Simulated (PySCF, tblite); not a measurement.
# C5H12AlClS: geometry, infrared bands and NMR shifts

Wanted: the infrared bands and NMR shifts of C5H12AlClS (`C[S+](C)[AlH2-][C@@H]1C[C@H]1Cl`), by calculation.

Programs: tblite 0.8.0 and PySCF 2.14.0, with density-fitted response routines of our own. Each step states its level of theory. These are calculated values for one molecule in the gas phase, unless marked as measured. Atoms are numbered from 0 throughout.

## (1) Starting geometry

20 atoms, charge 0, multiplicity 1; geometry from: force field or distance geometry start.

Bonds of the start (Å): C0–S1 1.77, S1–C2 1.76, S1–Al3 2.22, Al3–C4 1.99, C4–C5 1.52, C5–C6 1.50, C6–Cl7 1.77, C6–C4 1.53, C0–H8 1.10, C0–H9 1.11, C0–H10 1.10, C2–H11 1.12, C2–H12 1.08, C2–H13 1.11, Al3–H14 1.58, Al3–H15 1.62, C4–H16 1.11, C5–H17 1.11, C5–H18 1.11, C6–H19 1.10.

## (2) Relaxing the molecule with GFN2-xTB

What the job is given:

```
{"job": {"kind": "relax", "xc": "GFN2-xTB", "basis": "xTB"}, "charge": 0, "multiplicity": 1}
C     -2.822700     1.487500    -0.182000
S     -1.782100     0.189300     0.432900
C     -2.239400    -1.291100    -0.404500
Al     0.299100     0.836800     0.014500
C      1.622000    -0.643000     0.143000
C      2.940800    -0.221600     0.760600
C      2.895900    -0.564100    -0.703100
Cl     3.697800    -2.093500    -1.094300
H     -2.333800     1.971500    -1.037700
H     -3.768700     1.020100    -0.519200
H     -2.954700     2.204800     0.642600
H     -2.715100    -1.062300    -1.391300
H     -1.442300    -2.017900    -0.515800
H     -3.044000    -1.773400     0.192600
H      0.310800     1.561200    -1.387700
H      0.696100     1.883800     1.181600
H      1.284900    -1.652700     0.447300
H      3.411400    -0.932600     1.468500
H      3.014400     0.861500     0.983300
H      2.924400     0.246400    -1.444200
```

Started as:

```console
OMP_NUM_THREADS=1 python probes_run.py task.json out
```

One launch serves the whole session: the jobs run in the order shown.

Log:

```text
step      E/eV     max force
  0    -697.40475    3.472
  1    -697.76703    2.435
  2    -698.03628    0.962
  3    -698.11495    0.601
  4    -698.15847    0.370
  5    -698.17548    0.306
  6    -698.19096    0.252
  7    -698.20211    0.204
  8    -698.20846    0.172
  9    -698.21219    0.172
 10    -698.21669    0.180
 11    -698.22188    0.219
 12    -698.22737    0.196
 13    -698.23298    0.168
 14    -698.23881    0.175
 15    -698.24454    0.181
 16    -698.25017    0.196
 17    -698.25569    0.180
 18    -698.26096    0.190
 19    -698.26600    0.193
 20    -698.27137    0.218
 21    -698.27798    0.230
 22    -698.28638    0.234
 23    -698.29595    0.263
 24    -698.30485    0.223
 25    -698.31164    0.192
 26    -698.31673    0.156
 27    -698.32136    0.140
 28    -698.32563    0.125
 29    -698.32911    0.132
 30    -698.33220    0.141
 31    -698.33594    0.138
 32    -698.34137    0.194
 33    -698.34828    0.184
 34    -698.35499    0.299
 35    -698.36157    0.223
 36    -698.36687    0.212
 37    -698.37293    0.179
 38    -698.37799    0.198
 39    -698.38346    0.174
 40    -698.38682    0.118
 41    -698.38906    0.107
 42    -698.39050    0.090
 43    -698.39178    0.092
 44    -698.39299    0.079
 45    -698.39414    0.072
 46    -698.39512    0.076
 47    -698.39618    0.086
 48    -698.39758    0.110
 49    -698.39927    0.136
 50    -698.40092    0.108
 51    -698.40218    0.103
 52    -698.40311    0.074
 53    -698.40383    0.061
 54    -698.40436    0.061
 55    -698.40480    0.054
 56    -698.40532    0.067
 57    -698.40605    0.083
 58    -698.40702    0.107
 59    -698.40805    0.104
 60    -698.40893    0.058
 61    -698.40963    0.064
 62    -698.41026    0.052
 63    -698.41081    0.073
 64    -698.41130    0.070
 65    -698.41189    0.065
 66    -698.41273    0.105
 67    -698.41391    0.102
 68    -698.41497    0.090
 69    -698.41585    0.060
 70    -698.41660    0.067
 71    -698.41760    0.091
 72    -698.41885    0.135
 73    -698.42076    0.178
 74    -698.42300    0.141
 75    -698.42537    0.092
 76    -698.42651    0.124
 77    -698.42809    0.102
 78    -698.42951    0.091
 79    -698.43103    0.079
 80    -698.43192    0.079
 81    -698.43291    0.086
 82    -698.43400    0.090
 83    -698.43597    0.124
 84    -698.43734    0.100
 85    -698.43827    0.088
 86    -698.43890    0.059
 87    -698.43948    0.066
 88    -698.44020    0.057
 89    -698.44065    0.053
 90    -698.44122    0.041
 91    -698.44153    0.039
 92    -698.44186    0.038
 93    -698.44214    0.041
 94    -698.44238    0.034
 95    -698.44254    0.022
 96    -698.44264    0.019
 97    -698.44272    0.024
 98    -698.44280    0.019
 99    -698.44288    0.017
100    -698.44294    0.016
101    -698.44299    0.020
102    -698.44305    0.020
103    -698.44310    0.014
104    -698.44315    0.011
105    -698.44318    0.011
106    -698.44321    0.012
107    -698.44324    0.013
108    -698.44328    0.014
109    -698.44335    0.019
110    -698.44345    0.025
111    -698.44357    0.025
112    -698.44368    0.021
113    -698.44376    0.019
114    -698.44381    0.013
115    -698.44385    0.011
116    -698.44388    0.011
117    -698.44390    0.013
118    -698.44392    0.012
119    -698.44394    0.011
120    -698.44396    0.012
121    -698.44399    0.011
122    -698.44402    0.009
```

Step by step: (not every step is listed)

```tsv
step	energy from step 0 (eV)	largest force (eV/Å)
0	0.0000	3.4720
1	-0.3623	2.4349
2	-0.6315	0.9619
3	-0.7102	0.6006
4	-0.7537	0.3702
5	-0.7707	0.3058
6	-0.7862	0.2516
7	-0.7974	0.2037
8	-0.8037	0.1718
18	-0.8562	0.1899
28	-0.9209	0.1251
38	-0.9732	0.1981
48	-0.9928	0.1096
58	-1.0023	0.1068
68	-1.0102	0.0903
78	-1.0248	0.0909
88	-1.0354	0.0572
98	-1.0380	0.0193
108	-1.0385	0.0139
117	-1.0391	0.0126
118	-1.0392	0.0117
119	-1.0392	0.0110
120	-1.0392	0.0121
121	-1.0392	0.0114
122	-1.0393	0.0090
```

Close pairs (by a distance rule), those that changed most:

```tsv
bond	before (Å)	after (Å)	change (Å)
S1–Al3	2.219	2.453	+0.233
Al3–H15	1.617	1.560	-0.057
S1–C2	1.761	1.814	+0.053
C0–S1	1.774	1.809	+0.036
C2–H11	1.119	1.090	-0.029
C5–H17	1.108	1.080	-0.028
C2–H13	1.112	1.086	-0.026
C4–C6	1.531	1.506	-0.025
```

The final coordinates are the input of the step that follows.

## (3) Vibrational analysis with GFN2-xTB

What the job is given:

```
{"job": {"kind": "ir", "xc": "GFN2-xTB", "basis": "xTB"}, "charge": 0, "multiplicity": 1}
C     -2.647735     1.448725     0.098514
S     -1.853035    -0.023234     0.788419
C     -2.120663    -1.216392    -0.551446
Al     0.284563     0.737319    -0.143047
C      1.522121    -0.757811     0.281553
C      2.815574    -0.101077     0.755780
C      2.701825    -0.584393    -0.638597
Cl     3.653257    -1.981914    -1.123042
H     -2.037464     1.860444    -0.707309
H     -3.637617     1.184505    -0.260062
H     -2.726766     2.168971     0.906726
H     -1.558130    -0.920903    -1.437340
H     -1.764384    -2.176183    -0.190017
H     -3.183760    -1.272402    -0.764787
H     -0.185971     0.897258    -1.636342
H      0.378368     2.063940     0.672298
H      1.421387    -1.780260     0.644063
H      3.461394    -0.643051     1.431051
H      2.819935     0.973885     0.911844
H      2.651955     0.133251    -1.450993
```

Log:

```text
mode    cm-1     km/mol
  1      15.8      2.41
  2      36.2      0.68
  3      46.9      1.10
  4      88.0      0.53
  5     110.2      0.68
  6     122.4      0.07
  7     133.6      0.54
  8     170.9      0.45
  9     188.7      0.39
 10     257.9      0.56
 11     269.0      0.27
 12     304.0     13.80
 13     332.5      2.70
 14     473.1     64.43
 15     516.1     41.88
 16     617.4     10.54
 17     644.5      8.68
 18     697.6    307.37
 19     719.2    317.37
 20     735.5      8.80
 21     786.7    401.20
 22     853.3     10.63
 23     890.9      3.21
 24     913.7     26.03
 25     922.4     18.13
 26     926.2      0.60
 27     960.6      6.43
 28     987.4     28.34
 29    1002.7     23.85
 30    1050.1      4.27
 31    1071.8      1.69
 32    1093.4      6.19
 33    1200.4      6.90
 34    1214.5     43.21
 35    1310.6      2.61
 36    1313.0     50.50
 37    1316.9      2.85
 38    1415.6     11.31
 39    1423.7      7.38
 40    1429.5      1.02
 41    1437.2     13.85
 42    1446.1      8.06
 43    1636.3    255.59
 44    1713.7    217.46
 45    2952.8      1.31
 46    2969.4     15.46
 47    2971.2      3.36
 48    2981.6     16.89
 49    2994.2     29.44
 50    3039.7      3.47
 51    3041.7      1.83
 52    3054.7      1.26
 53    3057.7      2.50
 54    3079.7     21.79
```

The strongest bands and the atoms that carry them (share of the mass-weighted mode):

```tsv
cm⁻¹	km/mol	atoms
473	64.4	H15 53 %, H14 33 %, Al3 10 %
698	307.4	H14 31 %, C2 19 %, C0 13 %, S1 13 %
719	317.4	H14 31 %, C2 16 %, H15 15 %, C0 14 %
787	401.2	H14 47 %, H15 36 %
1214	43.2	H19 54 %, H16 17 %
1313	50.5	C6 36 %, C4 21 %, C5 15 %, H17 10 %
1636	255.6	H14 95 %
1714	217.5	H15 96 %
```

## (4) NMR shieldings: PBE0/pcSseg-1

Same as in step 3 but for these lines:

```diff
@@ -1,2 +1,2 @@
-{"job": {"kind": "ir", "xc": "GFN2-xTB", "basis": "xTB"}, "charge": 0, "multiplicity": 1}
+{"job": {"kind": "nmr", "xc": "PBE0", "basis": "pcSseg-1"}, "charge": 0, "multiplicity": 1}
 C     -2.647735     1.448725     0.098514
```

Level: GIAO PBE0/pcSseg-1 NMR shielding, non-relativistic, gas phase.

Log:

```text
coarse grid: 17744 points
cycle   1  E = -1297.7181915663  dE =  7.581e-01  |g| = 4.025e-01  |ddm| = 3.947e+00
cycle   2  E = -1297.7165617416  dE =  1.630e-03  |g| = 4.328e-01  |ddm| = 8.194e-01
cycle   3  E = -1297.7625326666  dE = -4.597e-02  |g| = 6.019e-02  |ddm| = 4.504e-01
cycle   4  E = -1297.7633913670  dE = -8.587e-04  |g| = 2.047e-02  |ddm| = 8.356e-02
cycle   5  E = -1297.7634802400  dE = -8.887e-05  |g| = 5.340e-03  |ddm| = 2.646e-02
cycle   6  E = -1297.7634865778  dE = -6.338e-06  |g| = 2.027e-03  |ddm| = 7.297e-03
final grid: 155888 points
cycle   7  E = -1297.8109486532  dE = -3.878e-05  |g| = 1.090e-02  |ddm| = 3.718e-02
cycle   8  E = -1297.8109308507  dE =  1.780e-05  |g| = 1.368e-02  |ddm| = 2.006e-02
cycle   9  E = -1297.8109772637  dE = -4.641e-05  |g| = 8.840e-04  |ddm| = 1.198e-02
cycle  10  E = -1297.8109774125  dE = -1.488e-07  |g| = 2.925e-04  |ddm| = 1.211e-03
cycle  11  E = -1297.8109774326  dE = -2.010e-08  |g| = 6.640e-05  |ddm| = 2.990e-04
cycle  12  E = -1297.8109774337  dE = -1.111e-09  |g| = 1.308e-05  |ddm| = 8.597e-05
cycle  13  E = -1297.8109774337  dE = -4.547e-11  |g| = 3.144e-06  |ddm| = 1.948e-05
converged SCF energy = -1297.8109774337

GIAO shielding tensors (ppm)
atom      isotropic    diamagn.    paramagn.     s11        s22        s33       span
  0 C      161.793     253.048     -91.255    144.037    153.082    188.260     44.223
  1 S      627.431    1060.183    -432.752    459.901    647.341    775.052    315.152
  2 C      158.864     253.663     -94.799    143.520    145.819    187.253     43.733
  3 Al     402.417     796.759    -394.342    353.652    402.163    451.437     97.785
  4 C      182.633     242.864     -60.231    137.324    189.437    221.137     83.813
  5 C      168.394     254.721     -86.328    135.569    159.153    210.459     74.890
  6 C      149.030     251.770    -102.740    111.181    128.088    207.822     96.640
  7 Cl     808.465    1144.995    -336.530    578.780    746.127   1100.487    521.707
  8 H       28.679      30.590      -1.911     22.611     29.293     34.134     11.524
  9 H       29.852      28.928       0.924     24.505     27.115     37.936     13.431
 10 H       29.423      29.667      -0.244     24.650     25.689     37.929     13.279
 11 H       28.534      31.737      -3.203     23.375     28.509     33.720     10.344
 12 H       29.205      31.296      -2.091     24.749     26.409     36.456     11.707
 13 H       29.594      29.631      -0.037     24.109     27.025     37.648     13.539
 14 H       27.844      31.594      -3.750     24.207     28.239     31.086      6.878
 15 H       27.885      31.490      -3.605     23.505     27.860     32.288      8.784
 16 H       32.024      30.883       1.141     25.397     30.831     39.844     14.446
 17 H       30.695      31.227      -0.532     25.101     27.850     39.135     14.033
 18 H       30.978      31.390      -0.412     24.516     28.423     39.994     15.478
 19 H       29.236      30.290      -1.054     21.119     29.264     37.327     16.208
```

Run time: 60 s. Hardware: 1 thread of Arm Neoverse V1, shared host; peak memory 1.1 GiB.

The references, computed at this level on geometries of the same kind, shield at (ppm): ¹H TMS 31.72, ¹³C TMS 186.9, ³³S CS2 504, ²⁷Al AlH4- 490.0, ³⁵Cl HCl 950. Their shielding less the atom's gives the shift. The references are single molecules in the gas phase. Shifts against hydride references such as AlH4− lie on their own scale. Atoms listed in one row are averaged.

```tsv
atoms	environment	σ (ppm)	δ (ppm)
C6	three-membered-ring carbon bearing a halogen	149.0	37.9
C2	methyl carbon bonded to S	158.9	28.1
C0	methyl carbon bonded to S	161.8	25.1
C5	three-membered-ring carbon	168.4	18.5
C4	three-membered-ring carbon	182.6	4.3
H14	hydrogen on an aluminium bonded to C, S	27.84	3.87
H15	hydrogen on an aluminium bonded to C, S	27.88	3.83
H11, H12, H13	hydrogen on a methyl carbon bonded to S	29.11	2.61
H19	hydrogen on a three-membered-ring carbon bearing a halogen	29.24	2.48
H8, H9, H10	hydrogen on a methyl carbon bonded to S	29.32	2.40
H17	hydrogen on a three-membered-ring carbon	30.70	1.02
H18	hydrogen on a three-membered-ring carbon	30.98	0.74
H16	hydrogen on a three-membered-ring carbon	32.02	-0.31
S1	sulfur bonded to 2 C, Al	627	-124
Al3	aluminium bonded to C, S, 2 H	402.4	87.6
Cl7	chlorine bonded to C	808	141
```

The run also stored atomic charges by several schemes (e):

```tsv
atoms	Mulliken	IAO	Hirshfeld	ESP fit
C0	-0.38	-0.50	-0.10	-0.33
S1	-0.10	0.29	0.16	-0.03
C2	-0.38	-0.50	-0.10	-0.46
Al3	0.76	0.53	0.32	0.76
C4	-0.49	-0.48	-0.21	-0.58
C5	-0.17	-0.28	-0.10	-0.25
C6	-0.24	-0.12	-0.03	-0.15
Cl7	-0.13	-0.10	-0.08	-0.13
```

Mayer bond orders: C0–S1 0.97, S1–C2 0.97, S1–Al3 0.34, Al3–C4 0.73, C4–C5 0.94, C5–C6 0.93, C6–Cl7 1.00, C6–C4 0.91.

Ring of atoms C4, C5, C6: NICS(0) -43.6, NICS(1) -8.7, NICS(1)zz -22.1 ppm (means of both faces; NICS(1) differs between them: -9.9 and -7.5).

The two faces differ (NICS(1)zz -19.2 and -25.1 ppm).

In rings of three or four atoms NICS is ruled by the nearby σ bonds, so it says little on aromaticity.

The fields below are evaluated on a grid from the run's orbitals.

Frontier orbitals at PBE0/pcSseg-1, with the share of their density that lies nearest to each atom:

```tsv
orbital	energy (eV)	lies on
HOMO	-6.84	Cl7 26 %; C4 24 %; C5, C6 about 12 % each
LUMO	0.00	S1 23 %; Al3 11 %; H15, H19 about 8 % each
```

ELF in a plane through or near 7 of the atoms.

Ten even steps from ' ' (0.00) to '@' (1.00):
```
                                                        
                                                        
                        ..::::..                        
                      --@@@@@@@@::                      
              ::--    ++@@@@@@@@==    ::++::            
            --@@@@%%  ++@@@@@@@@==  ::##@@%%::          
            ==@@@@@@..--@@@@@@@@::  ==%%@@%%::          
          ..==%%@@%%........::--....==--++**==::        
          ::++++--==--++..**::..++==##::==@@@@@@--      
          ..++%%**++++@@==..  ==%%**##**%%@@@@@@==      
      ..    ..==++**::%%@@++..==**++==::::**%%**        
    ::==++==::::==**==####++  ..--##**::                
    ==**%%%%##--  --++==::    ..==..--%%%%++            
    ::++%%@@%%**    ....      ==##----@@@@@@**          
    ..--**%%%%**            ::##%%##**@@@@@@++          
        ::==++==            ::##%%**::==%%++            
          ......              ::++::                    
                                                        
                                                        
                                                        
```
The map spans 13.0 Å across and 9.9 Å up, centred on the molecule. Atoms in the plane (x, y in Å): C0 (2.9, 1.0), C2 (1.9, -1.6), C4 (-1.7, -0.3), H9 (3.8, 0.4), H13 (2.9, -1.9), H15 (0.0, 2.2), H18 (-2.6, 1.7).

On the surface of density 0.002 e/bohr³ the electrostatic potential runs from -1.00 V near Cl7 to 1.60 V near H9.

## (5) Summary of results

| quantity | value |
| --- | --- |
| strongest single infrared mode (GFN2-xTB) | 787 cm⁻¹, 401 km/mol |
| zero-point energy (GFN2-xTB) | 92.8 kcal/mol |
| ¹³C shifts against TMS (PBE0/pcSseg-1) | 37.9, 28.1, 25.1, 18.5, 4.3 ppm |
| ¹H shifts against TMS (PBE0/pcSseg-1, means over atoms taken as alike) | 3.87, 3.83, 2.61, 2.48, 2.40, 1.02, 0.74, -0.31 ppm |
| ³³S shifts against CS2 (PBE0/pcSseg-1) | -124 ppm |
| ²⁷Al shifts against AlH4- (PBE0/pcSseg-1) | 87.6 ppm |
| ³⁵Cl shifts against HCl (PBE0/pcSseg-1) | 141 ppm |
| surface potential, least and greatest | -1.00 V and 1.60 V |

What this shows: Over 122 steps the energy fell by 1.039 eV; of the close pairs, S1–Al3 changed most, 2.219 to 2.453 Å. All 54 modes are real, so the xTB geometry is a minimum. The strongest single mode, at 787 cm⁻¹, moves mainly H14 and H15. Unscaled tight-binding wavenumbers are off by several per cent, some by more. Its intensities can rank the bands wrongly. The most deshielded carbon is C6 (three-membered-ring carbon bearing a halogen), at 37.9 ppm: pulled downfield by the heteroatom. At PBE0/pcSseg-1: The widest tensor belongs to Cl7: span 522 ppm, with a paramagnetic part of -337 ppm.
